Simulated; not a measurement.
# ScHg: structure types compared, part 2 of 3

Aim: relax 2 candidate structures of ScHg by the same steps and rank them by energy.

DFT PBE, scalar-relativistic, plane waves, PAW.

**4. The relaxation (candidate A)**

The input, input.yaml:

```yaml
crystal:
  lattice:
    - [6.2767078303, 0.0, 0.0]
    - [-3.1383539151, 5.4357884332, 0.0]
    - [0.0, 0.0, 4.773728229]
  atoms:
    - { symbol: Sc, position: [0.5, 0.0, 0.0] }
    - { symbol: Sc, position: [0.5, 0.5, 0.0] }
    - { symbol: Sc, position: [0.0, 0.5, 0.0] }
    - { symbol: Hg, position: [0.0, 0.0, 0.0] }
    - { symbol: Hg, position: [0.3333333333, 0.6666666667, 0.5] }
    - { symbol: Hg, position: [0.6666666667, 0.3333333333, 0.5] }
basis:
  ecutwfc: 420
kpoints:
  mp_grid: { grid: [6, 6, 8] }
hamiltonian:
  xc: pbe
scf:
  occupations: { method: gaussian, width: 0.1 }
output:
  forces: true
  stress: true
  eigenvalues: true
relax:
  adjacent_minimum: "off"
  f_tol: 0.01
  max_steps: 80
  cell: { stress_tol: 0.05 }
```

Run with:

```sh
dft run input.yaml --threads 1 --pin off --max-ram 2560MiB --backend cpu --events-out ev --progress --plain --runs-dir out
```

The log of the run:

```text
Warning: RAYON_NUM_THREADS=1 ignored (pool sized by the plan → 1); use --threads N
Engine: dft, aarch64-unknown-linux-gnu
Pseudopotentials: kind: paw
Pseudopotential: Sc, paw, valence charge 11, recommended cutoff 420 eV (normal), Sc.paw
Pseudopotential: Hg, paw, valence charge 20, recommended cutoff 420 eV (normal), Hg.paw
Functional definition: PBE
  parameter kappa = 0.804
  parameter beta = 0.06672455060314922
  exchange = pbe_x(kappa = kappa, mu = beta*pi^2/3)
  correlation = pbe_c(beta = beta)
Crystal: 6 atoms, lattice volume = 162.874 Å³
Basis set: ecut = 420 eV, 3159 PW (Γ), exchange–correlation on 90×90×64 points (8 copies of the dense FFT grid, shifted against one another)
Bands: 56, of which v1, the nominal top of the filled ones, is band 47 counted from 1 (46 counted from 0)
Symmetry: 24 space group operations
Space group: P6/mmm (ITA 191), of the structure as read, at distance tolerance 5.5e-5 Å
k-points: 35 of 288
Non-local potential: Sc, projectors of the file, l = 0: 3, l = 1: 2, l = 2: 3, l = 3: 1
Non-local potential: Hg, projectors of the file, l = 0: 3, l = 1: 2, l = 2: 2, l = 3: 1
PAW form: soft (Blöchl's): semilocal exchange-correlation on the pseudo side does not see the compensation charge
PAW one-centre angular grid: Sc, 590 points (default); XC on 64 Gauss nodes
PAW one-centre angular grid: Hg, 590 points (default); XC on 64 Gauss nodes
Initial density: superposition of atomic densities (neutral atoms: chi_scale 0, normalization atom), corrected by the library's trained network
Initial wavefunctions: pseudopotential atomic-orbital guess
Functional: x = pbe(κ = 0.804, μ = 0.2195149727645171), c = pbe(β = 0.06672455060314922)
SCF iter   1: F=—  HF=-47848.508156 eV  |F-HF|=—  |Δ(HF+E_count)|=         —  Δρ=4.99e-3  dr2=4.53e-2  ethr=1.77e-3  ⟨swp⟩=5.1  Hψ=6033  notcnv=0
preconditioner: auto → LDOS  [metal: Δε(μ)=0.012 eV  Ē_g=6.868 eV  σ=0.100 eV  W_gap=0.07  n_scr=44 (ndim 8)  ℏωp=19.5 eV  f_vac=0.060  D(μ)=4.29/eV (n_scr^D=26)  β→1.0]
SCF iter   2: F=—  HF=-47848.498848 eV  |F-HF|=—  |Δ(HF+E_count)|=   9.31e-3  Δρ=2.41e-3  dr2=7.13e-3  ethr=4.87e-5  ⟨swp⟩=2.1  Hψ=3627  notcnv=0  defer=75
SCF iter   3: F=—  HF=-47848.497960 eV  |F-HF|=—  |Δ(HF+E_count)|=   8.88e-4  Δρ=1.08e-3  dr2=2.03e-3  ethr=7.66e-6  ⟨swp⟩=2.0  Hψ=3393  notcnv=0  defer=75
SCF iter   4: F=—  HF=-47848.497476 eV  |F-HF|=—  |Δ(HF+E_count)|=   4.84e-4  Δρ=2.93e-4  dr2=1.34e-4  ethr=2.18e-6  ⟨swp⟩=2.0  Hψ=2640  notcnv=0  defer=75
SCF iter   5: F=—  HF=-47848.497447 eV  |F-HF|=—  |Δ(HF+E_count)|=   2.93e-5  Δρ=6.93e-5  dr2=7.61e-6  ethr=1.45e-7  ⟨swp⟩=2.1  Hψ=3030  notcnv=0  defer=75
SCF iter   6: F=—  HF=-47848.497472 eV  |F-HF|=—  |Δ(HF+E_count)|=   2.49e-5  Δρ=2.28e-5  dr2=7.98e-7  ethr=8.18e-9  ⟨swp⟩=2.0  Hψ=2872  notcnv=0  defer=73
SCF iter   7: F=-47848.497471 eV  HF=-47848.497471 eV  |F-HF|=1.83e-9  |Δ(HF+E_count)|=   1.32e-7  Δρ=3.72e-6  dr2=2.01e-8  ethr=1.08e-10  ⟨swp⟩=9.9  Hψ=7683  notcnv=0
SCF 1 converged in 7 iterations: F = -47848.497471 eV  dr2 = 2.01e-8
relax step   1: F+E_penalty+E_count = -47848.49747139 eV  Δ(F+E_penalty+E_count) = +0.000e0 eV  max|allowed force component| = 4.780e-17 eV/Å  Δτ_max = 0.0000 Å  P = +0.075 GPa  Ω = 162.874 Å³  (7 SCF iters, dr2 threshold 1.00e-7 eV, accepted)
Crystal: 6 atoms, lattice volume = 163.215 Å³
Basis set: ecut = 420 eV, 3183 PW (Γ), exchange–correlation on 90×90×64 points (8 copies of the dense FFT grid, shifted against one another)
Initial density: handed on by an earlier stage of this run
Initial wavefunctions: those handed on with the density
iter 1 solved again at ethr=2.43e-7 eV; its pass at ethr=3.10e-3 eV (dr2=2.26e-4 eV) is discarded
SCF iter   1: F=—  HF=-47848.497500 eV  |F-HF|=—  |Δ(HF+E_count)|=         —  Δρ=2.44e-4  dr2=2.80e-4  ethr=2.43e-7  ⟨swp⟩=2.6  Hψ=8029  notcnv=0
preconditioner: auto → LDOS  [metal: Δε(μ)=0.020 eV  Ē_g=6.794 eV  σ=0.100 eV  W_gap=0.11  n_scr=44 (ndim 8)  ℏωp=19.5 eV  f_vac=0.062  D(μ)=4.57/eV (n_scr^D=26)  β→1.0]
SCF iter   2: F=—  HF=-47848.497465 eV  |F-HF|=—  |Δ(HF+E_count)|=   3.50e-5  Δρ=2.09e-4  dr2=6.92e-5  ethr=2.43e-7  ⟨swp⟩=2.0  Hψ=2763  notcnv=0
SCF iter   3: F=—  HF=-47848.497464 eV  |F-HF|=—  |Δ(HF+E_count)|=   1.48e-6  Δρ=6.83e-5  dr2=9.50e-6  ethr=7.44e-8  ⟨swp⟩=2.0  Hψ=3476  notcnv=0
SCF iter   4: F=—  HF=-47848.497450 eV  |F-HF|=—  |Δ(HF+E_count)|=   1.40e-5  Δρ=1.26e-5  dr2=5.01e-7  ethr=1.02e-8  ⟨swp⟩=2.0  Hψ=2685  notcnv=0
SCF iter   5: F=-47848.497450 eV  HF=-47848.497450 eV  |F-HF|=1.67e-9  |Δ(HF+E_count)|=   7.20e-8  Δρ=2.40e-6  dr2=1.04e-8  ethr=2.23e-11  ⟨swp⟩=3.1  Hψ=7784  notcnv=0
SCF 2 converged in 5 iterations: F = -47848.497450 eV  dr2 = 1.04e-8
relax step   2: F+E_penalty+E_count = -47848.49744981 eV  Δ(F+E_penalty+E_count) = +2.159e-5 eV  max|allowed force component| = 2.583e-17 eV/Å  Δτ_max = 0.0000 Å  P = -0.027 GPa  Ω = 163.215 Å³  energy of the carried Pulay correction = -7.478e-5 eV  (5 SCF iters, dr2 threshold 2.08e-8 eV, accepted)
Initial wavefunctions: pseudopotential atomic-orbital guess (no wavefunctions were taken with the density)
iter 1 solved again at ethr=1.14e-7 eV; its pass at ethr=3.10e-3 eV (dr2=1.06e-4 eV) is discarded
SCF iter   1: F=—  HF=-47848.497487 eV  |F-HF|=—  |Δ(HF+E_count)|=         —  Δρ=2.94e-5  dr2=4.51e-8  ethr=1.14e-7  ⟨swp⟩=3.3  Hψ=11154  notcnv=0
preconditioner: auto → LDOS  [metal: Δε(μ)=0.022 eV  Ē_g=6.786 eV  σ=0.100 eV  W_gap=0.12  n_scr=44 (ndim 8)  ℏωp=19.5 eV  f_vac=0.062  D(μ)=4.56/eV (n_scr^D=26)  β→1.0]
SCF iter   2: F=—  HF=-47848.497531 eV  |F-HF|=—  |Δ(HF+E_count)|=   4.44e-5  Δρ=1.97e-6  dr2=5.94e-9  ethr=4.85e-11  ⟨swp⟩=2.9  Hψ=3678  notcnv=0
SCF iter   3: F=—  HF=-47848.497531 eV  |F-HF|=—  |Δ(HF+E_count)|=  8.88e-10  Δρ=1.49e-6  dr2=3.21e-9  ethr=6.39e-12  ⟨swp⟩=2.0  Hψ=3505  notcnv=0
SCF iter   4: F=—  HF=-47848.497531 eV  |F-HF|=—  |Δ(HF+E_count)|=  7.93e-10  Δρ=5.50e-7  dr2=4.26e-10  ethr=3.45e-12  ⟨swp⟩=2.0  Hψ=3091  notcnv=0
SCF iter   5: F=-47848.497531 eV  HF=-47848.497531 eV  |F-HF|=6.55e-11  |Δ(HF+E_count)|=  2.18e-10  Δρ=1.42e-7  dr2=2.59e-11  ethr=1.00e-12  ⟨swp⟩=4.1  Hψ=6869  notcnv=0
SCF 3 converged in 5 iterations: F = -47848.497531 eV  dr2 = 2.59e-11
relax step   3: F+E_penalty+E_count = -47848.49753136 eV  Δ(F+E_penalty+E_count) = -8.156e-5 eV  max|allowed force component| = 2.737e-17 eV/Å  Δτ_max = 0.0000 Å  P = -0.027 GPa  Ω = 163.215 Å³  stress off target by 2.93e-2 GPa  SCF on the basis re-selected at this cell (its energy is not comparable with the rows above)  (5 SCF iters)
basis re-selected at this cell: Δ(F+E_penalty+E_count) = -8.156e-5 eV, ΔP = -0.000 GPa vs the last step (what re-selecting the basis moved, of the pressure what is left beyond the Pulay correction that the steps carried, after the strain that the cell walked since its last selection, with what the two solves' SCF thresholds leave and, on support functions, any second-order correction that the steps lacked; it is no measure of the basis error at this ecutwfc). This SCF's stress stands 2.93e-2 GPa from its target on what of the cell is left free (relax.cell.stress_tol is 5.00e-2 GPa) and its largest allowed force component is 2.74e-17 eV/Å (relax.f_tol is 1.00e-2 eV/Å): within both
SCF converged after 5 iterations
Free energy (F): -47848.497531 eV
Harris-Foulkes:  -47848.497531 eV  (|F-HF|=6.55e-11)
Internal energy: -47848.474714 eV  (E = F + TS)
E sigma→0 (E₀):  -47848.486123 eV
Entropy (-TS):   -0.022817 eV (-3.803 meV/atom)
Fermi energy:    10.356834 eV
--- Per-component energies (eV) ---
  E_band       = -1937.449420
  E_kinetic    = 2593.160815
  E_local      = -12027.685819  (includes V_loc(G=0)·N_el)
  E_nonlocal   = 458.996906
  E_hartree    = 4941.877983
  E_xc         = -976.215830
  E_vxc        = -1176.849832  (∫ρ·V_xc dr)
  E_paw        = -32696.324415  (= ΣΔE_a)
  E_vpaw       = -1668.830747  (= ΣTr[D̂ρ^β])
  E_aug_tail   = 0.002826  (compensation charges beyond the density's cutoff)
  E_ewald      = -10142.287180
  E_smearing   = -0.022817  (= −TS)
  E_closure    = -0.000000  (closes the sum)
  Σ components = -47848.497531   (vs F -47848.497531, Δ=0.00e0)
--- Forces (eV/Å), atoms counted from 1 ---
  atom   1  Sc     0.00000000    -0.00000000     0.00000000
  atom   2  Sc     0.00000000     0.00000000     0.00000000
  atom   3  Sc     0.00000000     0.00000000     0.00000000
  atom   4  Hg    -0.00000000    -0.00000000     0.00000000
  atom   5  Hg     0.00000000     0.00000000     0.00000000
  atom   6  Hg    -0.00000000    -0.00000000     0.00000000
  max |Σ_I F_I| component: 2.31e-18 eV/Å
--- Stress (GPa, compression-positive) ---
       -0.026142       0.000000       0.000000
        0.000000      -0.026142       0.000000
        0.000000       0.000000      -0.029275
  P = ⅓ Tr σ = -0.0272 GPa (-0.272 kbar)
--- Band table (eV; the first three rows and the last of 35) ---
  k-point 0: bands = ["-104.9860", "-104.9860", "-104.5858", "-53.4101", "-53.4097", "-53.3909", "-53.3909", "-53.3886", "-53.3886", "-53.0348", "-53.0348", "-52.9367", "-39.6046", "-39.5576", "-39.5576", "-18.3517", "-18.3168", "-18.2929", "-18.2929", "-18.2693", "-18.2693", "-18.1142", "-17.9651", "-17.9651", "2.7421", "3.0583", "3.0583", "3.0707", "3.0707", "3.1327", "3.1327", "3.1459", "3.2221", "3.3302", "3.3302", "3.3567", "3.3567", "3.6773", "3.7129", "3.7129", "6.1732", "7.1613", "9.2862", "9.3155", "9.3155", "9.8807", "10.5085", "10.5085", "10.9469", "10.9495", "10.9495", "11.5346", "11.5346", "12.7210", "12.8880", "12.8880"]
  k-point 1: bands = ["-104.9860", "-104.9860", "-104.5858", "-53.4101", "-53.4098", "-53.3909", "-53.3909", "-53.3886", "-53.3886", "-53.0348", "-53.0348", "-52.9367", "-39.6045", "-39.5576", "-39.5576", "-18.3510", "-18.3181", "-18.2929", "-18.2929", "-18.2694", "-18.2694", "-18.1142", "-17.9652", "-17.9652", "2.8078", "3.0189", "3.0189", "3.0861", "3.0861", "3.1379", "3.1435", "3.1435", "3.2688", "3.3197", "3.3197", "3.3709", "3.3709", "3.7102", "3.7148", "3.7148", "6.1537", "7.0587", "9.4274", "9.4599", "9.4599", "9.4847", "10.5143", "10.5143", "10.9498", "10.9498", "11.0215", "11.5125", "11.5125", "12.7045", "12.8930", "12.8930"]
  k-point 2: bands = ["-104.9860", "-104.9860", "-104.5858", "-53.4102", "-53.4098", "-53.3909", "-53.3909", "-53.3886", "-53.3886", "-53.0348", "-53.0348", "-52.9367", "-39.6043", "-39.5576", "-39.5576", "-18.3492", "-18.3213", "-18.2930", "-18.2930", "-18.2696", "-18.2696", "-18.1142", "-17.9655", "-17.9655", "2.9426", "2.9426", "2.9437", "3.1184", "3.1247", "3.1247", "3.1622", "3.1622", "3.2951", "3.2951", "3.3904", "3.3949", "3.3949", "3.7176", "3.7176", "3.8636", "6.0383", "6.8597", "8.6134", "9.8544", "9.8544", "9.9421", "10.5181", "10.5181", "10.9669", "10.9669", "11.0683", "11.4661", "11.4661", "12.6653", "12.8852", "12.8852"]
  k-point 34: bands = ["-104.9860", "-104.9860", "-104.5858", "-53.4100", "-53.4100", "-53.3910", "-53.3897", "-53.3897", "-53.3884", "-53.0348", "-53.0348", "-52.9367", "-39.5809", "-39.5809", "-39.5577", "-18.2979", "-18.2979", "-18.2699", "-18.2629", "-18.2312", "-18.2312", "-18.1322", "-18.1322", "-17.9997", "2.8482", "3.0046", "3.0168", "3.0168", "3.0624", "3.0624", "3.2010", "3.2915", "3.2915", "3.4453", "3.4453", "3.5371", "3.6373", "3.6373", "3.6596", "5.5948", "5.5948", "6.1952", "8.0724", "8.0724", "8.8242", "10.1107", "10.1107", "10.8395", "10.8395", "10.8682", "11.6884", "11.6884", "12.0278", "12.3732", "12.3732", "12.5468"]
--- Relaxed structure (2 steps of the walk, 2 accepted, 1 SCFs on fresh bases) ---
  F+E_penalty+E_count = -47848.49753136 eV   max|allowed force component| = 2.737e-17 eV/Å   (the final SCF, on the basis selected at the relaxed cell)
  cell:  # Å, volume = 163.2147 Å³
    - [6.280233780311306, -2.8883792508343548e-11, 0.0]
    - [-3.1401168901306398, 5.438841995469213, 0.0]
    - [0.0, 0.0, 4.778340239416471]
  atoms:
    - { symbol: Sc, position: [0.49999999999999994, -4.0389678347315804e-28, 0.0] }
    - { symbol: Sc, position: [0.5, 0.5, 0.0] }
    - { symbol: Sc, position: [2.7755575615628914e-17, 0.49999999999999994, 0.0] }
    - { symbol: Hg, position: [-2.170246429021691e-36, 4.18277371055097e-36, 0.0] }
    - { symbol: Hg, position: [0.33333333333333337, 0.6666666666666667, 0.49999999999999994] }
    - { symbol: Hg, position: [0.6666666666666667, 0.3333333333333333, 0.49999999999999994] }
```

Wall time 54 s (1 thread of Arm Neoverse V2, shared host); peak memory 0.55 GiB.

Step by step:

| step | energy from step 1 (eV/cell) | largest force component (eV/Å) | pressure (GPa) | volume (Å³) |
| --- | --- | --- | --- | --- |
| 1 | 0.0000 | 0.0000 | 0.07 | 162.87 |
| 2 | 0.0000 | 0.0000 | -0.03 | 163.21 |
| 3 | -0.0001 | 0.0000 | -0.03 | 163.21 |

Step 1 is the start. Step 3 repeats the geometry before it on a plane-wave basis chosen anew for that cell, so its energy need not be comparable with the rows above.

|  | before | after | change |
| --- | --- | --- | --- |
| a (Å) | 6.277 | 6.280 | +0.1 % |
| b (Å) | 6.277 | 6.280 | +0.1 % |
| c (Å) | 4.774 | 4.778 | +0.1 % |
| volume (Å³/atom) | 27.15 | 27.20 | +0.2 % |
| shortest distance (Å) | 2.997 | 2.999 | +0.1 % |
| space group (0.01 Å) | P6/mmm | P6/mmm | same |

Forces and stress were held to the start's 24 operations: a distortion of lower symmetry was not tested.

**5. Candidate B: tungsten carbide type (P-6m2, No. 187)**

It takes space group P-6m2 (No. 187, hexagonal). Conventional cell: a = 3.621 Å, b = 3.621 Å, c = 3.531 Å, α = 90.00°, β = 90.00°, γ = 120.00°. Sc (site symmetry -6m2) is surrounded by 6 Hg at 2.74 Å. Around Hg (site symmetry -6m2) lie 6 Sc at 2.74 Å.

```
Sc Hg
1.0
     3.62072    0.00000    0.00000
    -1.81036    3.13564    0.00000
     0.00000    0.00000    3.53147
Sc Hg
1 1
Direct
  0.00000 0.00000 0.00000
  0.66667 0.33333 0.50000
```

**6. Probe: one point at the start (candidate B)**

The input, input.yaml:

```yaml
crystal:
  lattice:
    - [3.6207232314, 0.0, 0.0]
    - [-1.8103616157, 3.1356382985, 0.0]
    - [0.0, 0.0, 3.5314673161]
  atoms:
    - { symbol: Sc, position: [0.0, 0.0, 0.0] }
    - { symbol: Hg, position: [0.6666666667, 0.3333333333, 0.5] }
basis:
  ecutwfc: 420
kpoints:
  mp_grid: { grid: [6, 6, 6] }
hamiltonian:
  xc: pbe
scf:
  occupations: { method: gaussian, width: 0.1 }
  lower_state_search: "off"
output:
  forces: true
  stress: true
  eigenvalues: true
```

Run with:

```sh
dft run input.yaml --threads 1 --pin off --max-ram 2560MiB --backend cpu --events-out ev --progress --plain --runs-dir out
```

The log of the run (excerpt; [...] marks lines left out):

```text
[...]
SCF converged after 6 iterations
Free energy (F): -15949.063502 eV
[...]
E sigma→0 (E₀):  -15949.055695 eV
Entropy (-TS):   -0.015613 eV (-7.807 meV/atom)
Fermi energy:    15.773454 eV
[...]
--- Forces (eV/Å), atoms counted from 1 ---
  atom   1  Sc     0.00000000    -0.00000000    -0.00000000
  atom   2  Hg     0.00000000    -0.00000000     0.00000000
[...]
--- Stress (GPa, compression-positive) ---
       17.940437      -0.000000      -0.000000
       -0.000000      17.940437       0.000000
       -0.000000       0.000000      26.699034
  P = ⅓ Tr σ = 20.8600 GPa (208.600 kbar)
--- Band table (eV; the first three rows and the last of 28) ---
  k-point 0: bands = ["-100.5736", "-48.9890", "-48.9857", "-48.9857", "-34.2002", "-12.8630", "-12.8127", "-12.8127", "6.6314", "6.7566", "7.4216", "7.4216", "7.5903", "7.5903", "15.9109", "16.0442", "16.0442", "17.9845", "17.9845", "20.0552"]
[...]
```

It took 1.8 s on 1 thread of Arm Neoverse V2, shared host; peak memory 0.3 GiB.

From the probe: pressure 20.9 GPa, largest force 0.00 eV/Å, gap on this mesh none (metal). Stress or forces are large, so a loose relaxation on a coarse mesh comes first.

[end of part 2 of 3]
